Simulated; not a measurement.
# Alloy of ZnO and CdO (9 of 48 Zn sites exchanged), 96 atoms, part 2 of 2

unnamed code, PAW. The steps go on from the part before.

## (3) Single point with HSE06

The input, in.yaml:

```yaml
crystal:
  lattice:
    - [9.847627, 0.000000, 0.000000]
    - [0.000000, 11.474768, 0.000000]
    - [0.000000, 0.000000, 10.612056]
  atoms:
    - { symbol: Zn, position: [0.170693, 0.086331, 0.257427] }
    - { symbol: Zn, position: [0.000259, 0.339082, 0.252858] }
    - { symbol: Zn, position: [0.000147, 0.345913, 0.743234] }
    - { symbol: Zn, position: [0.500381, 0.086841, 0.251851] }
    - { symbol: Zn, position: [0.500242, 0.097710, 0.745759] }
    - { symbol: Zn, position: [0.333603, 0.335530, 0.248789] }
    - { symbol: Zn, position: [0.335781, 0.339637, 0.748758] }
    - { symbol: Zn, position: [0.167544, 0.580762, 0.248743] }
    - { symbol: Zn, position: [0.169201, 0.575441, 0.750351] }
    - { symbol: Zn, position: [0.000356, 0.825350, 0.257752] }
    - { symbol: Zn, position: [0.830039, 0.086346, 0.257511] }
    - { symbol: Zn, position: [0.666924, 0.335502, 0.248801] }
    - { symbol: Zn, position: [0.664530, 0.339592, 0.748793] }
    - { symbol: Zn, position: [0.500225, 0.579727, 0.249049] }
    - { symbol: Zn, position: [0.500056, 0.575761, 0.750607] }
    - { symbol: Zn, position: [0.336578, 0.826673, 0.258569] }
    - { symbol: Zn, position: [0.832928, 0.580771, 0.248762] }
    - { symbol: Zn, position: [0.830865, 0.575457, 0.750370] }
    - { symbol: Zn, position: [0.664030, 0.826673, 0.258637] }
    - { symbol: Zn, position: [0.000219, 0.172814, 0.490749] }
    - { symbol: Zn, position: [0.336396, 0.172191, 0.494946] }
    - { symbol: Zn, position: [0.338271, 0.179279, 0.004298] }
    - { symbol: Zn, position: [0.168665, 0.417121, 0.498377] }
    - { symbol: Zn, position: [0.168975, 0.420429, 0.999057] }
    - { symbol: Zn, position: [0.000070, 0.658350, 0.495330] }
    - { symbol: Zn, position: [0.999868, 0.654408, 0.002906] }
    - { symbol: Zn, position: [0.663909, 0.172170, 0.494972] }
    - { symbol: Zn, position: [0.661742, 0.179211, 0.004253] }
    - { symbol: Zn, position: [0.500074, 0.416108, 0.498616] }
    - { symbol: Zn, position: [0.500010, 0.416338, 0.999698] }
    - { symbol: Zn, position: [0.334275, 0.660169, 0.494964] }
    - { symbol: Zn, position: [0.335591, 0.656934, 0.003624] }
    - { symbol: Zn, position: [0.166851, 0.916269, 0.485819] }
    - { symbol: Zn, position: [0.831474, 0.417126, 0.498394] }
    - { symbol: Zn, position: [0.830977, 0.420499, 0.999077] }
    - { symbol: Zn, position: [0.665849, 0.660184, 0.494994] }
    - { symbol: Zn, position: [0.664069, 0.656960, 0.003663] }
    - { symbol: Zn, position: [0.500158, 0.922086, 0.492143] }
    - { symbol: Zn, position: [0.833573, 0.916245, 0.485778] }
    - { symbol: Cd, position: [0.170750, 0.090082, 0.742358] }
    - { symbol: Cd, position: [0.000273, 0.818582, 0.742938] }
    - { symbol: Cd, position: [0.829954, 0.090064, 0.742156] }
    - { symbol: Cd, position: [0.339175, 0.826184, 0.740190] }
    - { symbol: Cd, position: [0.661357, 0.826252, 0.740301] }
    - { symbol: Cd, position: [0.999821, 0.180803, 0.007642] }
    - { symbol: Cd, position: [0.168390, 0.914886, 0.013847] }
    - { symbol: Cd, position: [0.499203, 0.926987, 0.004933] }
    - { symbol: Cd, position: [0.830173, 0.914791, 0.014002] }
    - { symbol: O, position: [0.000387, 0.169009, 0.212930] }
    - { symbol: O, position: [0.000396, 0.189297, 0.675219] }
    - { symbol: O, position: [0.334411, 0.169168, 0.191517] }
    - { symbol: O, position: [0.346648, 0.183868, 0.678554] }
    - { symbol: O, position: [0.167017, 0.416362, 0.186671] }
    - { symbol: O, position: [0.171064, 0.415504, 0.684706] }
    - { symbol: O, position: [0.000250, 0.663135, 0.190940] }
    - { symbol: O, position: [0.000029, 0.639415, 0.680598] }
    - { symbol: O, position: [0.666391, 0.169141, 0.191482] }
    - { symbol: O, position: [0.653967, 0.183786, 0.678608] }
    - { symbol: O, position: [0.500281, 0.415911, 0.186952] }
    - { symbol: O, position: [0.500206, 0.416764, 0.685176] }
    - { symbol: O, position: [0.334180, 0.664277, 0.191689] }
    - { symbol: O, position: [0.334600, 0.646210, 0.680742] }
    - { symbol: O, position: [0.168018, 0.915932, 0.219823] }
    - { symbol: O, position: [0.166032, 0.917472, 0.669443] }
    - { symbol: O, position: [0.833507, 0.416369, 0.186674] }
    - { symbol: O, position: [0.829280, 0.415514, 0.684730] }
    - { symbol: O, position: [0.666318, 0.664296, 0.191727] }
    - { symbol: O, position: [0.665481, 0.646274, 0.680772] }
    - { symbol: O, position: [0.500390, 0.917370, 0.211274] }
    - { symbol: O, position: [0.500240, 0.940505, 0.677339] }
    - { symbol: O, position: [0.832791, 0.915932, 0.219951] }
    - { symbol: O, position: [0.834429, 0.917400, 0.669397] }
    - { symbol: O, position: [0.169096, 0.086496, 0.443838] }
    - { symbol: O, position: [0.181242, 0.091522, 0.947506] }
    - { symbol: O, position: [0.000069, 0.339671, 0.437978] }
    - { symbol: O, position: [0.999956, 0.354899, 0.930157] }
    - { symbol: O, position: [0.500139, 0.087183, 0.436340] }
    - { symbol: O, position: [0.499997, 0.103317, 0.933273] }
    - { symbol: O, position: [0.333841, 0.336401, 0.434547] }
    - { symbol: O, position: [0.333103, 0.339484, 0.937635] }
    - { symbol: O, position: [0.167798, 0.580419, 0.434557] }
    - { symbol: O, position: [0.168661, 0.582319, 0.938066] }
    - { symbol: O, position: [0.000194, 0.825116, 0.443648] }
    - { symbol: O, position: [0.999354, 0.815090, 0.946557] }
    - { symbol: O, position: [0.831237, 0.086501, 0.443932] }
    - { symbol: O, position: [0.818666, 0.091368, 0.947273] }
    - { symbol: O, position: [0.666322, 0.336392, 0.434560] }
    - { symbol: O, position: [0.666899, 0.339448, 0.937660] }
    - { symbol: O, position: [0.500085, 0.579320, 0.434736] }
    - { symbol: O, position: [0.499841, 0.577905, 0.938416] }
    - { symbol: O, position: [0.336838, 0.827835, 0.445445] }
    - { symbol: O, position: [0.336574, 0.815452, 0.943545] }
    - { symbol: O, position: [0.832344, 0.580434, 0.434581] }
    - { symbol: O, position: [0.830985, 0.582373, 0.938084] }
    - { symbol: O, position: [0.663479, 0.827861, 0.445516] }
    - { symbol: O, position: [0.662080, 0.815488, 0.943623] }
  symmetry: { detect: false }
kpoints:
  mp_grid: { grid: [1, 1, 1], shift: [0.25, 0.25, 0.25] }
hamiltonian:
  xc: hse06
scf:
  occupations: { method: fermi_dirac, width: 0.01 }
output:
  forces: true
  eigenvalues: true
  populations: true
  eigenstates: { kpoints: [[0.25, 0.25, 0.25]], e_range: [-6.0, 6.0], localisation: true }
```

On the command line:

```bash
dft run in.yaml --threads 4 --pin off --max-ram 42750MiB --runs-dir r --events-out ev --progress --plain --backend cuda --devices 0, --max-vram 37GiB
```

The log of the run:

```text
Pseudopotentials: kind: paw
Functional definition: HSE06
  parameter a = 0.25
  parameter omega = 0.11/bohr
  exchange = pbe_x - a*pbe_x_sr(omega) + a*exact_x_sr(omega)
  correlation = pbe_c
Crystal: 96 atoms, lattice volume = 1199.154 Å³
Basis set: ecut = 420 eV, 23445 PW (Γ), exchange–correlation on 144×160×144 points (8 copies of the dense FFT grid, shifted against one another)
Bands: 564, of which v1, the nominal top of the filled ones, is band 468 counted from 1 (467 counted from 0)
Symmetry: 1 space group operations
k-points: 1
Non-local potential: Zn, projectors of the file, l = 0: 2, l = 1: 2, l = 2: 3, l = 3: 1
Non-local potential: Cd, projectors of the file, l = 0: 3, l = 1: 2, l = 2: 2, l = 3: 1
Non-local potential: O, projectors of the file, l = 0: 2, l = 1: 2, l = 2: 1
PAW form: soft (Blöchl's): semilocal exchange-correlation on the pseudo side does not see the compensation charge
PAW frozen core: Zn, regenerated for the run's functional, and the local potential with it (the file was generated under x = pbe(κ = 0.804, μ = 0.2195149727645171), c = pbe(β = 0.06672455060314922))
PAW frozen core: Cd, regenerated for the run's functional, and the local potential with it (the file was generated under x = pbe(κ = 0.804, μ = 0.2195149727645171), c = pbe(β = 0.06672455060314922))
PAW frozen core: O, regenerated for the run's functional, and the local potential with it (the file was generated under x = pbe(κ = 0.804, μ = 0.2195149727645171), c = pbe(β = 0.06672455060314922))
PAW one-centre angular grid: Zn, 590 points (default); XC on 64 Gauss nodes
PAW one-centre angular grid: Cd, 590 points (default); XC on 64 Gauss nodes
PAW one-centre angular grid: O, 110 points (default); XC on 96 Gauss nodes
Initial density: superposition of atomic densities (neutral atoms: chi_scale 0, normalization atom), corrected by the library's trained network
Initial wavefunctions: pseudopotential atomic-orbital guess
Functional: x = pbe(κ = 0.804, μ = 0.2195149727645171), c = pbe(β = 0.06672455060314922), warm-up for x = pbe(κ = 0.804, μ = 0.2195149727645171) + 0.25 (exact − pbe) at short range (hse, ω = 0.20786987370883472 Å⁻¹), c = pbe(β = 0.06672455060314922); HSE06 as pw.x's `hse` composes it (authors' and Libxc's form: `xc: wpbeh`)
SCF iter   1: F=—  HF=-230977.204087 eV  |F-HF|=—  |Δ(HF+E_count)|=         —  Δρ=2.38e-3  dr2=7.38e-2  ethr=1.77e-3  ⟨swp⟩=19.0  Hψ=2554  notcnv=0
preconditioner: auto → none  [insulator: Δε(μ)=1.453 eV  Ē_g=12.567 eV  σ=0.010 eV  W_gap=1.00  n_scr=372 (ndim 8)  ℏωp=31.5 eV  f_vac=0.046  D(μ)=0.00/eV (n_scr^D=0)]
SCF iter   2: F=—  HF=-230977.203807 eV  |F-HF|=—  |Δ(HF+E_count)|=   2.80e-4  Δρ=1.85e-3  dr2=5.07e-2  ethr=7.88e-6  ⟨swp⟩=10.0  Hψ=2196  notcnv=0  defer=1
iter 3 solved again at ethr=1.80e-7 eV; its pass at ethr=5.42e-6 eV (dr2=1.69e-3 eV) is discarded
SCF iter   3: F=—  HF=-230977.189024 eV  |F-HF|=—  |Δ(HF+E_count)|=   1.48e-2  Δρ=4.68e-4  dr2=1.73e-3  ethr=1.80e-7  ⟨swp⟩=7.0  Hψ=2819  notcnv=0  defer=4
SCF iter   4: F=—  HF=-230977.190022 eV  |F-HF|=—  |Δ(HF+E_count)|=   9.98e-4  Δρ=2.93e-4  dr2=5.18e-4  ethr=1.80e-7  ⟨swp⟩=5.0  Hψ=1286  notcnv=0  defer=4
SCF iter   5: F=-230977.190736 eV  HF=-230977.190619 eV  |F-HF|=1.17e-4  |Δ(HF+E_count)|=   5.97e-4  Δρ=1.52e-4  dr2=1.46e-4  ethr=5.53e-8  ⟨swp⟩=5.0  Hψ=1191  notcnv=0  defer=1
SCF 1 stopped early in 5 iterations: F = -230977.190736 eV  dr2 = 1.46e-4
Initial density: handed on by an earlier stage of this run
Initial wavefunctions: those handed on with the density
Functional: x = pbe(κ = 0.804, μ = 0.2195149727645171) + 0.25 (exact − pbe) at short range (hse, ω = 0.20786987370883472 Å⁻¹), c = pbe(β = 0.06672455060314922); HSE06 as pw.x's `hse` composes it (authors' and Libxc's form: `xc: wpbeh`)
Exchange kernel: α = 0.2500, screened, ω = 0.2079 Å⁻¹, Wigner–Seitz truncation, v(0) = 931.1429 eV·Å³, q-mesh 1×1×1, nearest image of the exchange supercell L = 9.85 Å, pair-density grid 48×60×54, without the augmentation charges, whose exchange is taken in its separable form (sized by the pseudopotential files, 72×80×72 at the most), smooth part of the exchange summed in real space on grids 54×56 [...]
Frozen-core exchange: fock
SCF iter   1: F=—  HF=-231003.840955 eV  |F-HF|=—  |Δ(HF+E_count)|=         —  Δρ=2.41e-2  dr2=4.08e0  ethr=1.56e-7  ⟨swp⟩=16.0  Hψ=3324  notcnv=0
preconditioner: auto → none  [insulator: Δε(μ)=2.988 eV  Ē_g=15.428 eV  σ=0.010 eV  W_gap=1.00  n_scr=372 (ndim 8)  ℏωp=31.5 eV  f_vac=0.046  D(μ)=0.00/eV (n_scr^D=0)]
SCF iter   2: F=—  HF=-231002.599019 eV  |F-HF|=—  |Δ(HF+E_count)|=    1.24e0  Δρ=5.18e-3  dr2=2.24e-1  ethr=1.56e-7  ⟨swp⟩=6.0  Hψ=2769  notcnv=0
SCF iter   3: F=—  HF=-231002.995180 eV  |F-HF|=—  |Δ(HF+E_count)|=   3.96e-1  Δρ=5.39e-3  dr2=1.86e-1  ethr=1.56e-7  ⟨swp⟩=6.0  Hψ=2642  notcnv=0
SCF iter   4: F=—  HF=-231002.963476 eV  |F-HF|=—  |Δ(HF+E_count)|=   3.17e-2  Δρ=2.12e-3  dr2=2.46e-2  ethr=1.56e-7  ⟨swp⟩=5.0  Hψ=2153  notcnv=0
SCF iter   5: F=—  HF=-231002.995939 eV  |F-HF|=—  |Δ(HF+E_count)|=   3.25e-2  Δρ=1.39e-3  dr2=1.94e-2  ethr=1.56e-7  ⟨swp⟩=6.0  Hψ=2173  notcnv=0
SCF iter   6: F=—  HF=-231002.992383 eV  |F-HF|=—  |Δ(HF+E_count)|=   3.56e-3  Δρ=8.32e-4  dr2=9.33e-3  ethr=1.56e-7  ⟨swp⟩=5.0  Hψ=2156  notcnv=0
SCF iter   7: F=-231002.989795 eV  HF=-231002.989899 eV  |F-HF|=1.04e-4  |Δ(HF+E_count)|=   2.48e-3  Δρ=1.02e-4  dr2=1.55e-4  ethr=1.56e-7  ⟨swp⟩=4.0  Hψ=1739  notcnv=0
SCF 2 stopped early in 7 iterations: F = -231002.989795 eV  dr2 = 1.55e-4
  Residual-converged pass: ⟨swp⟩=4.0  Hψ=1730  notcnv=0  max |occ|·‖R‖ = 4.9e-6 eV (tolerance 6.7e-6 eV)  dr2=1.51e-4  dr2_onsite=7.83e-6  max |Δocc| = 0.0e0
hybrid outer 1: dexx = +6.041e-1 eV, tail = 1.65e-3 eV
SCF iter   1: F=—  HF=-231002.967312 eV  |F-HF|=—  |Δ(HF+E_count)|=         —  Δρ=7.81e-5  dr2=5.12e-5  ethr=8.82e-7  ⟨swp⟩=11.0  Hψ=1309  notcnv=0
preconditioner: auto → none  [insulator: Δε(μ)=2.901 eV  Ē_g=15.208 eV  σ=0.010 eV  W_gap=1.00  n_scr=372 (ndim 8)  ℏωp=31.5 eV  f_vac=0.059  D(μ)=0.00/eV (n_scr^D=0)]
SCF iter   2: F=—  HF=-231002.967371 eV  |F-HF|=—  |Δ(HF+E_count)|=   5.93e-5  Δρ=2.79e-5  dr2=8.12e-6  ethr=4.89e-9  ⟨swp⟩=6.0  Hψ=2050  notcnv=0
SCF iter   3: F=—  HF=-231002.967370 eV  |F-HF|=—  |Δ(HF+E_count)|=   1.56e-6  Δρ=1.15e-5  dr2=8.88e-7  ethr=6.10e-10  ⟨swp⟩=4.0  Hψ=1379  notcnv=0
SCF iter   4: F=—  HF=-231002.967372 eV  |F-HF|=—  |Δ(HF+E_count)|=   2.61e-6  Δρ=9.73e-6  dr2=8.30e-7  ethr=7.41e-11  ⟨swp⟩=7.0  Hψ=1869  notcnv=0  defer=9
SCF iter   5: F=—  HF=-231002.967372 eV  |F-HF|=—  |Δ(HF+E_count)|=   1.23e-7  Δρ=2.84e-6  dr2=9.64e-8  ethr=7.41e-11  ⟨swp⟩=8.0  Hψ=1294  notcnv=0  defer=2
SCF iter   6: F=-231002.967372 eV  HF=-231002.967372 eV  |F-HF|=5.53e-10  |Δ(HF+E_count)|=   2.14e-8  Δρ=8.82e-7  dr2=1.07e-8  ethr=1.23e-11 (applied; sched 9.37e-12)  ⟨swp⟩=7.0  Hψ=1101  notcnv=0  defer=1
SCF 3 converged in 6 iterations: F = -231002.967372 eV  dr2 = 1.07e-8
  Residual-converged pass: ⟨swp⟩=3.0  Hψ=1212  notcnv=0  max |occ|·‖R‖ = 2.3e-6 eV (tolerance 3.1e-6 eV)  dr2=1.09e-8  dr2_onsite=6.16e-10  max |Δocc| = 0.0e0
[... from here the SCF cycle lines were not kept, up to the last twenty ...]
hybrid outer 2: dexx = +3.245e-5 eV, tail = 2.80e-7 eV, Δε = 4.16e-3 eV (about 6.88e-5 eV left of the loop's levels), ΔF = 1.55e-2 eV/Å (tail 2.38e-3)
SCF iter   1: F=—  HF=-231002.967369 eV  |F-HF|=—  |Δ(HF+E_count)|=         —  Δρ=2.33e-6  dr2=4.78e-8  ethr=1.49e-10  ⟨swp⟩=20.0  Hψ=1688  notcnv=4
SCF iter   2: F=-231002.967369 eV  HF=-231002.967369 eV  |F-HF|=1.16e-9  |Δ(HF+E_count)|=   1.02e-8  Δρ=5.53e-7  dr2=2.72e-9  ethr=1.24e-11 (applied; sched 4.91e-12)  ⟨swp⟩=4.0  Hψ=1035  notcnv=0  defer=1
SCF 4 converged in 2 iterations: F = -231002.967369 eV  dr2 = 2.72e-9
  Residual-converged pass: ⟨swp⟩=3.0  Hψ=1209  notcnv=0  max |occ|·‖R‖ = 2.7e-6 eV (tolerance 3.8e-6 eV)  dr2=2.83e-9  dr2_onsite=4.46e-10  max |Δocc| = 0.0e0
hybrid outer 3: dexx = +6.057e-9 eV, tail = 6.39e-9 eV, Δε = 6.21e-5 eV (about 1.18e-5 eV left of the loop's levels), ΔF = 1.72e-4 eV/Å (tail 1.51e-4)
NSCF: frozen V_eff on 1 k-points
hybrid SCF converged: 3 outer / 15 inner (+5 warm-up), last move |dexx| = 6.06e-9 eV, tail = 6.39e-9 eV
Stability not checked: this state was not tested for a lower state beside it, because the functional holds exact exchange (a hybrid, or Hartree-Fock), whose exchange loop this test does not read (fock_operator; see scf.lower_state_search)
Free energy (F): -231002.967369 eV
Harris-Foulkes:  -231002.967369 eV  (|F-HF|=1.16e-9)
Internal energy: -231002.967369 eV  (E = F + TS)
E sigma→0 (E₀):  -231002.967369 eV
Fermi energy:    8.097006 eV
--- Per-component energies (eV) ---
  E_band       = -4572.377675
  E_kinetic    = 18101.634221
  E_local      = -111629.526224  (includes V_loc(G=0)·N_el)
  E_nonlocal   = 26910.407530
  E_hartree    = 47747.826683
  E_xc         = -8312.737289
  E_vxc        = -6747.993964  (∫ρ·V_xc dr)
  E_exx        = -3362.682781  (= α·E_x^exact, valence–valence)
  E_paw        = -114748.514446  (= ΣΔE_a)
  E_vpaw       = -19977.286518  (= ΣTr[D̂ρ^β])
  E_aug_tail   = 0.101611  (compensation charges beyond the density's cutoff)
  E_ewald      = -85727.764879
  E_core_change = 18.288281  (= ΣΔE_core)
  E_smearing   = -0.000000  (= −TS)
  E_closure    = -0.000074  (closes the sum)
  Σ components = -231002.967369   (vs F -231002.967369, Δ=0.00e0)
--- Forces (eV/Å), atoms counted from 1 ---
  atom   1  Zn    -0.00650813     0.00168871     0.06009281
  atom   2  Zn    -0.00007500     0.00172163     0.05358545
[... 47 atoms left out ...]
  atom  50  O     -0.00325859    -0.12418705     0.11041611
[... 13 atoms left out ...]
  atom  64  O      0.00481350    -0.02836662     0.15908369
[... 5 atoms left out ...]
  atom  70  O     -0.00330614    -0.16498759     0.10607025
[... 1 atom left out ...]
  atom  72  O     -0.00465524    -0.02747884     0.15875342
[... 3 atoms left out ...]
  atom  76  O      0.00061060    -0.11496862     0.10081780
[... 7 atoms left out ...]
  atom  84  O      0.00290606     0.15712712     0.00818806
[... 7 atoms left out ...]
  atom  92  O     -0.01013087     0.16010765     0.00034412
[... 3 atoms left out ...]
  atom  96  O      0.01265048     0.15826744     0.00111752
  max |Σ_I F_I| component: 3.02e-4 eV/Å
--- Band table (eV) ---
  k-point 0: bands = [... 456 lower levels ..., "6.0199", "6.0420", "6.0585", "6.1306", "6.2201", "6.2404", "6.2905", "6.3262", "6.3467", "6.3784", "6.5048", "6.6467", "9.5473", "10.6488", "10.8888", "11.0592", "11.7001", "11.8454", "12.0827", "12.1659", "12.5435", "12.6099", "12.6900", "12.9818", ... 84 higher levels ...]
--- Löwdin populations: 96 sites ---
  site symbol       q [e]
     0     Zn     10.5326
     1     Zn     10.5335
[... 94 atoms left out ...]
  spilling = 0.008773 (of n_electrons = 936.000000)
```

Run time: 95 s. Hardware: 1 × NVIDIA H100 80GB HBM3 with 4 threads of AMD EPYC 7R13, shared host; peak host memory 4.7 GiB.

At the single k point (¼, ¼, ¼) the filled levels end at 6.647 eV and the empty ones begin at 9.547 eV, a spacing of 2.90 eV. This point lies off Γ, so the spacing can exceed the gap by much.

Frontier states and how far they spread:

| level (eV) | spin | filling | atoms sharing it | main element | its share | largest atom |
| --- | --- | --- | --- | --- | --- | --- |
| -0.41 | both | 2.00 | 67.2 | O | 0.75 | – |
| -0.36 | both | 2.00 | 49.3 | O | 0.75 | – |
| -0.32 | both | 2.00 | 64.8 | O | 0.76 | – |
| -0.30 | both | 2.00 | 45.7 | O | 0.75 | – |
| -0.27 | both | 2.00 | 45.1 | O | 0.76 | – |
| -0.14 | both | 2.00 | 61.6 | O | 0.76 | – |
| 0.00 | both | 2.00 | 37.9 | O | 0.76 | – |
| 2.90 | both | 0.00 | 77.8 | O | 0.52 | – |

The largest force by HSE06 is 0.20 eV/Å, on O70: the geometry is not this level's minimum.

## (4) Results

What follows sums up all 2 parts. Changes of volume or cell count from the first structure of part 1.

| level | time | top filled to lowest empty (eV) |
| --- | --- | --- |
| PBEsol, relaxation | 21 s (GPU) | 1.37 |
| HSE06 | 95 s (GPU) | 2.90 |

| quantity | value |
| --- | --- |
| relaxation | 8 recorded steps, 7.43 eV gained |
| largest shift | 0.36 Å (O71) |
| relaxed cell | a = 9.848 Å, b = 11.475 Å, c = 10.612 Å, α = 90.00°, β = 90.00°, γ = 90.00° |
| mean bonds | Cd–O 2.156, O–Zn 1.981 Å |

**In words.** The relaxation lowers the energy by 7.43 eV; the largest shift is 0.36 Å (O71), while the volume changes by -0.3 %. The mean lengths of the listed bonds run from O–Zn 1.98 Å to Cd–O 2.16 Å. At the same k points, PBEsol gives a spacing 1.53 eV smaller than the 2.90 eV of HSE06. With one k point the spacing samples only the states that fold onto it, so it can exceed the gap over the zone.
